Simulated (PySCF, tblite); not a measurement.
# C5H6GeN2S: geometry, infrared bands and NMR shifts

Wanted: the infrared bands and NMR shifts of C5H6GeN2S (`N#[C][Ge@@H]([NH2])[c]1cccs1`), by calculation.

Computed with tblite 0.8.0 and PySCF 2.14.0, with density-fitted response routines of our own, on a single molecule in the gas phase. Atoms count from 0, in the outputs and in this text.

**1. The molecule as given**

15 atoms, charge 0, multiplicity 1; geometry from: force field or distance geometry start.

Bonds of the start (Å): N0–C1 1.15, C1–Ge2 1.91, Ge2–N3 1.85, Ge2–C4 1.91, C4–C5 1.39, C5–C6 1.41, C6–C7 1.40, C7–S8 1.68, S8–C4 1.68, Ge2–H9 1.56, N3–H10 1.05, N3–H11 1.05, C5–H12 1.07, C6–H13 1.09, C7–H14 1.07.

**2. Optimising the geometry with GFN2-xTB**

What the job is given:

```
{"job": {"kind": "relax", "xc": "GFN2-xTB", "basis": "xTB"}, "charge": 0, "multiplicity": 1}
N     -2.400600    -0.050700    -3.008100
C     -2.121700     0.203100    -1.925000
Ge    -1.627900     0.597600    -0.124500
N     -2.497800    -0.573600     1.019900
C      0.259200     0.424300     0.089100
C      1.049000    -0.554800    -0.495600
C      2.395500    -0.469800    -0.102800
C      2.657200     0.564100     0.799300
S      1.212400     1.366000     1.098300
H     -2.065600     2.052600     0.211200
H     -2.169900    -0.352500     1.990500
H     -2.138000    -1.538200     0.808200
H      0.671800    -1.307100    -1.160700
H      3.161800    -1.155700    -0.452800
H      3.610200     0.802600     1.231100
```

Started as:

```bash
$ OMP_NUM_THREADS=1 python probes_run.py task.json out
```

One launch serves the whole session: the jobs run in the order shown.

The log of the run:

```text
step      E/eV     max force
  0    -671.80624    2.385
  1    -671.99390    1.440
  2    -671.98186    3.387
  3    -672.04160    0.459
  4    -672.05071    0.329
  5    -672.05884    0.227
  6    -672.07087    0.218
  7    -672.07512    0.188
  8    -672.08015    0.165
  9    -672.08358    0.228
 10    -672.08887    0.277
 11    -672.09347    0.194
 12    -672.09675    0.119
 13    -672.09908    0.148
 14    -672.10187    0.172
 15    -672.10532    0.190
 16    -672.10826    0.140
 17    -672.10982    0.099
 18    -672.11053    0.061
 19    -672.11107    0.060
 20    -672.11174    0.075
 21    -672.11252    0.103
 22    -672.11336    0.099
 23    -672.11417    0.068
 24    -672.11496    0.090
 25    -672.11582    0.083
 26    -672.11676    0.111
 27    -672.11766    0.102
 28    -672.11839    0.080
 29    -672.11902    0.094
 30    -672.11971    0.081
 31    -672.12052    0.097
 32    -672.12130    0.080
 33    -672.12193    0.068
 34    -672.12257    0.066
 35    -672.12346    0.101
 36    -672.12464    0.126
 37    -672.12577    0.105
 38    -672.12644    0.051
 39    -672.12672    0.034
 40    -672.12691    0.035
 41    -672.12712    0.037
 42    -672.12732    0.030
 43    -672.12748    0.031
 44    -672.12766    0.035
 45    -672.12793    0.041
 46    -672.12827    0.054
 47    -672.12862    0.058
 48    -672.12892    0.048
 49    -672.12917    0.039
 50    -672.12946    0.049
 51    -672.12980    0.047
 52    -672.13015    0.056
 53    -672.13041    0.046
 54    -672.13058    0.026
 55    -672.13068    0.028
 56    -672.13076    0.034
 57    -672.13086    0.032
 58    -672.13097    0.030
 59    -672.13109    0.027
 60    -672.13121    0.028
 61    -672.13132    0.022
 62    -672.13141    0.022
 63    -672.13148    0.020
 64    -672.13155    0.024
 65    -672.13164    0.026
 66    -672.13173    0.022
 67    -672.13180    0.021
 68    -672.13186    0.019
 69    -672.13192    0.024
 70    -672.13200    0.026
 71    -672.13212    0.031
 72    -672.13227    0.036
 73    -672.13244    0.032
 74    -672.13264    0.033
 75    -672.13289    0.039
 76    -672.13319    0.048
 77    -672.13349    0.043
 78    -672.13375    0.049
 79    -672.13397    0.046
 80    -672.13419    0.040
 81    -672.13446    0.060
 82    -672.13479    0.048
 83    -672.13515    0.061
 84    -672.13547    0.049
 85    -672.13587    0.042
 86    -672.13636    0.088
 87    -672.13711    0.098
 88    -672.13783    0.124
 89    -672.13631    0.201
 90    -672.13898    0.041
 91    -672.13941    0.043
 92    -672.14005    0.048
 93    -672.14017    0.040
 94    -672.14040    0.025
 95    -672.14053    0.023
 96    -672.14065    0.046
 97    -672.14074    0.030
 98    -672.14083    0.034
 99    -672.14096    0.035
100    -672.14117    0.039
101    -672.14147    0.069
102    -672.14182    0.055
103    -672.14217    0.057
104    -672.14245    0.050
105    -672.14241    0.064
106    -672.14277    0.057
107    -672.14297    0.040
108    -672.14326    0.060
109    -672.14386    0.074
110    -672.14421    0.059
111    -672.14456    0.053
112    -672.14500    0.046
113    -672.14515    0.042
114    -672.14536    0.044
115    -672.14565    0.039
116    -672.14582    0.030
117    -672.14593    0.017
118    -672.14596    0.012
119    -672.14597    0.009
```

Hardware: 1 thread of Arm Neoverse N1, shared host.

Relaxation path: (not every step is listed) (the energy doesn't fall at every step)

```tsv
step	energy from step 0 (eV)	largest force (eV/Å)
0	0.0000	2.3853
1	-0.1877	1.4404
2	-0.1756	3.3875
3	-0.2354	0.4588
4	-0.2445	0.3291
5	-0.2526	0.2266
6	-0.2646	0.2185
7	-0.2689	0.1875
8	-0.2739	0.1650
18	-0.3043	0.0607
28	-0.3121	0.0800
38	-0.3202	0.0510
48	-0.3227	0.0479
58	-0.3247	0.0300
68	-0.3256	0.0190
78	-0.3275	0.0494
88	-0.3316	0.1240
98	-0.3346	0.0341
108	-0.3370	0.0595
114	-0.3391	0.0439
115	-0.3394	0.0389
116	-0.3396	0.0301
117	-0.3397	0.0173
118	-0.3397	0.0124
119	-0.3397	0.0092
```

Close pairs (by a distance rule), those that changed most:

```tsv
bond	before (Å)	after (Å)	change (Å)
C4–S8	1.677	1.731	+0.054
Ge2–H9	1.556	1.502	-0.054
Ge2–N3	1.854	1.806	-0.049
Ge2–C4	1.907	1.950	+0.043
N3–H11	1.051	1.011	-0.040
C6–C7	1.397	1.357	-0.040
N3–H10	1.048	1.010	-0.038
C7–S8	1.679	1.715	+0.036
```

The end geometry stands in the next job.

**3. Vibrational analysis with GFN2-xTB**

What the job is given:

```
{"job": {"kind": "ir", "xc": "GFN2-xTB", "basis": "xTB"}, "charge": 0, "multiplicity": 1}
N     -2.245402    -0.631963    -2.825474
C     -2.022974    -0.201282    -1.788955
Ge    -1.591689     0.536514    -0.064760
N     -2.631941    -0.342928     1.120561
C      0.337194     0.305493     0.103514
C      1.202992    -0.277231    -0.774102
C      2.538915    -0.279387    -0.320002
C      2.673075     0.299214     0.900046
S      1.172472     0.857911     1.515615
H     -2.032676     1.972346    -0.027261
H     -2.713107     0.054039     2.045714
H     -2.499290    -1.341418     1.207848
H      0.884446    -0.684712    -1.718969
H      3.360258    -0.692814    -0.877651
H      3.563313     0.434207     1.481963
```

The log of the run:

```text
mode    cm-1     km/mol
  1      21.0      2.89
  2      61.9      6.02
  3      87.6      1.21
  4     116.2      2.18
  5     158.5      5.57
  6     186.8     33.32
  7     207.6     13.15
  8     280.0     13.12
  9     315.0      5.21
 10     347.9      6.02
 11     423.6      7.97
 12     465.8     20.56
 13     518.7    310.06
 14     530.9      1.11
 15     616.0     36.77
 16     624.1     66.52
 17     644.1    133.15
 18     672.5     65.45
 19     734.3      7.20
 20     746.7     14.59
 21     793.3     99.69
 22     816.3      4.10
 23     848.0     14.82
 24     850.9      0.20
 25     932.6     41.68
 26    1074.2      0.74
 27    1087.6      2.43
 28    1181.6      5.81
 29    1325.9      2.15
 30    1431.5     24.15
 31    1479.4     30.43
 32    1534.3     12.47
 33    1979.5    315.92
 34    2344.0     34.65
 35    3105.2     12.10
 36    3128.7     19.83
 37    3161.4      8.82
 38    3418.5      8.75
 39    3447.3      0.69
```

The strongest bands and the atoms that carry them (share of the mass-weighted mode):

```tsv
cm⁻¹	km/mol	atoms
519	310.1	N3 39 %, H11 32 %, H10 23 %
616	36.8	S8 29 %, H9 24 %
624	66.5	H9 45 %, S8 16 %
644	133.2	H9 74 %
672	65.5	N3 42 %, H10 28 %, H9 16 %
793	99.7	H11 36 %, H10 26 %, H9 23 %, N3 13 %
933	41.7	C4 69 %
1980	315.9	H9 99 %
```

**4. Nuclear shieldings: PBE0/pcSseg-1**

The job, as its differences from that of step 3:

```diff
@@ -1,2 +1,2 @@
-{"job": {"kind": "ir", "xc": "GFN2-xTB", "basis": "xTB"}, "charge": 0, "multiplicity": 1}
+{"job": {"kind": "nmr", "xc": "PBE0", "basis": "pcSseg-1"}, "charge": 0, "multiplicity": 1}
 N     -2.245402    -0.631963    -2.825474
```

Level: GIAO PBE0/pcSseg-1 NMR shielding, non-relativistic, gas phase.

The log of the run:

```text
coarse grid: 64704 points
cycle   1  E = -2777.6742423759  dE =  8.043e-01  |g| = 1.048e+00  |ddm| = 4.131e+00
cycle   2  E = -2777.4636014175  dE =  2.106e-01  |g| = 1.414e+00  |ddm| = 1.539e+00
cycle   3  E = -2777.7680613545  dE = -3.045e-01  |g| = 3.950e-01  |ddm| = 1.142e+00
cycle   4  E = -2777.8003184221  dE = -3.226e-02  |g| = 1.074e-01  |ddm| = 2.752e-01
cycle   5  E = -2777.8022687843  dE = -1.950e-03  |g| = 3.525e-02  |ddm| = 9.540e-02
cycle   6  E = -2777.8025656566  dE = -2.969e-04  |g| = 7.812e-03  |ddm| = 4.179e-02
cycle   7  E = -2777.8025782653  dE = -1.261e-05  |g| = 3.076e-03  |ddm| = 9.317e-03
cycle   8  E = -2777.8025804236  dE = -2.158e-06  |g| = 6.589e-04  |ddm| = 3.162e-03
final grid: 135040 points
cycle   9  E = -2777.8026000901  dE =  8.485e-08  |g| = 9.421e-04  |ddm| = 2.258e-03
cycle  10  E = -2777.8025996774  dE =  4.127e-07  |g| = 1.585e-03  |ddm| = 2.472e-03
cycle  11  E = -2777.8026002969  dE = -6.195e-07  |g| = 1.593e-04  |ddm| = 1.589e-03
cycle  12  E = -2777.8026003022  dE = -5.283e-09  |g| = 4.061e-05  |ddm| = 1.433e-04
cycle  13  E = -2777.8026003025  dE = -3.029e-10  |g| = 1.338e-05  |ddm| = 2.829e-05
converged SCF energy = -2777.8026003025

GIAO shielding tensors (ppm)
atom      isotropic    diamagn.    paramagn.     s11        s22        s33       span
  0 N      -90.159     337.678    -427.837   -296.513   -281.126    307.163    603.675
  1 C       64.235     263.910    -199.675    -51.476    -46.966    291.147    342.623
  2 Ge    1415.554    2752.560   -1337.007   1293.853   1428.230   1524.578    230.725
  3 N      251.000     318.935     -67.936    227.900    256.522    268.577     40.678
  4 C       43.244     267.480    -224.236    -28.238     17.707    140.263    168.501
  5 C       46.127     251.818    -205.691    -39.456     31.893    145.944    185.400
  6 C       55.187     253.945    -198.758    -27.167     40.040    152.688    179.854
  7 C       45.012     263.759    -218.747    -46.218     38.698    142.554    188.772
  8 S      258.175    1058.483    -800.308     99.945    275.078    399.502    299.557
  9 H       26.281      26.592      -0.311     19.838     21.114     37.890     18.051
 10 H       31.088      30.054       1.034     23.121     26.511     43.632     20.511
 11 H       31.129      31.441      -0.311     23.527     27.120     42.741     19.215
 12 H       23.887      33.782      -9.895     19.480     23.922     28.260      8.780
 13 H       24.300      30.726      -6.425     20.913     24.905     27.083      6.170
 14 H       24.080      30.981      -6.901     21.078     23.692     27.468      6.390
```

Wall time 77 s (1 thread of Arm Neoverse N1, shared host); peak memory 0.9 GiB.

The references, computed at this level on geometries of the same kind, shield at (ppm): 1H TMS 31.72, 13C TMS 186.9, 15N NH3 267.7, 33S CS2 504, 73Ge GeMe4 1331. Their shielding less the atom's gives the shift. The references are single molecules in the gas phase, so shifts against H2O, NH3, PH3, H3PO4 or CFCl3 are not on the usual liquid scales and can be off by tens of ppm. Atoms listed in one row are averaged.

```tsv
atoms	environment	σ (ppm)	δ (ppm)
C4	substituted aromatic carbon next to the ring sulfur	43.2	143.7
C7	aromatic CH next to the ring sulfur	45.0	141.9
C5	aromatic CH	46.1	140.8
C6	aromatic CH	55.2	131.7
C1	nitrile carbon	64.2	122.7
H12	hydrogen on an aromatic CH	23.89	7.83
H14	hydrogen on an aromatic CH next to the ring sulfur	24.08	7.64
H13	hydrogen on an aromatic CH	24.30	7.42
H9	hydrogen on a germanium bonded to 2 C, N	26.28	5.44
H10, H11	hydrogen on a nitrogen bonded to Ge	31.11	0.61
N0	nitrile nitrogen	-90.2	357.9
N3	nitrogen bonded to Ge, 2 H	251.0	16.7
Ge2	germanium bonded to 2 C, N, H	1416	-85
S8	aromatic ring sulfur	258	246
```

Charges from the same density, by scheme (e):

```tsv
atoms	Mulliken	IAO	Hirshfeld	ESP fit
N0	-0.24	-0.20	-0.20	-0.37
C1	-0.19	-0.14	-0.03	0.11
Ge2	1.08	0.92	0.45	0.81
N3	-0.66	-0.80	-0.32	-1.02
C4	-0.70	-0.44	-0.14	-0.44
C5	-0.02	-0.16	-0.07	0.07
C6	-0.04	-0.18	-0.07	-0.29
C7	-0.27	-0.31	-0.08	-0.15
S8	0.27	0.34	0.10	0.07
```

Mayer bond orders: N0–C1 2.95, C1–Ge2 0.76, Ge2–N3 1.02, Ge2–C4 0.73, C4–C5 1.58, C5–C6 1.29, C6–C7 1.58, C7–S8 1.19, S8–C4 1.15.

Ring of atoms C4, C5, C6, C7, S8: NICS(0) -12.6, NICS(1) -11.9, NICS(1)zz -28.0 ppm (means of both faces).

**5. Results**

| quantity | value |
| --- | --- |
| strongest single infrared mode (GFN2-xTB) | 1980 cm⁻¹, 316 km/mol |
| zero-point energy (GFN2-xTB) | 59.6 kcal/mol |
| 13C shifts against TMS (PBE0/pcSseg-1) | 143.7, 141.9, 140.8, 131.7, 122.7 ppm |
| 1H shifts against TMS (PBE0/pcSseg-1, means over atoms taken as alike) | 7.83, 7.64, 7.42, 5.44, 0.61 ppm |
| 15N shifts against NH3 (PBE0/pcSseg-1) | 357.9, 16.7 ppm |
| 73Ge shifts against GeMe4 (PBE0/pcSseg-1) | -85 ppm |
| 33S shifts against CS2 (PBE0/pcSseg-1) | 246 ppm |

In words: Over 119 steps the energy fell by 0.340 eV; of the close pairs, C4–S8 changed most, 1.677 to 1.731 Å. No mode is imaginary among the 39: a minimum at this level. The strongest single mode, at 1980 cm⁻¹, moves mainly H9. GFN2-xTB is a fitted tight-binding method: band positions and strengths are rough. Its intensities can rank the bands wrongly. At PBE0/pcSseg-1: The widest tensor belongs to N0: span 604 ppm, with a paramagnetic part of -428 ppm. NICS(1)zz of -28 ppm above the planar ring from C4 marks a diatropic (aromatic) ring current. Spin-orbit coupling is left out, which matters for shieldings and couplings at and beside the heavy atoms.
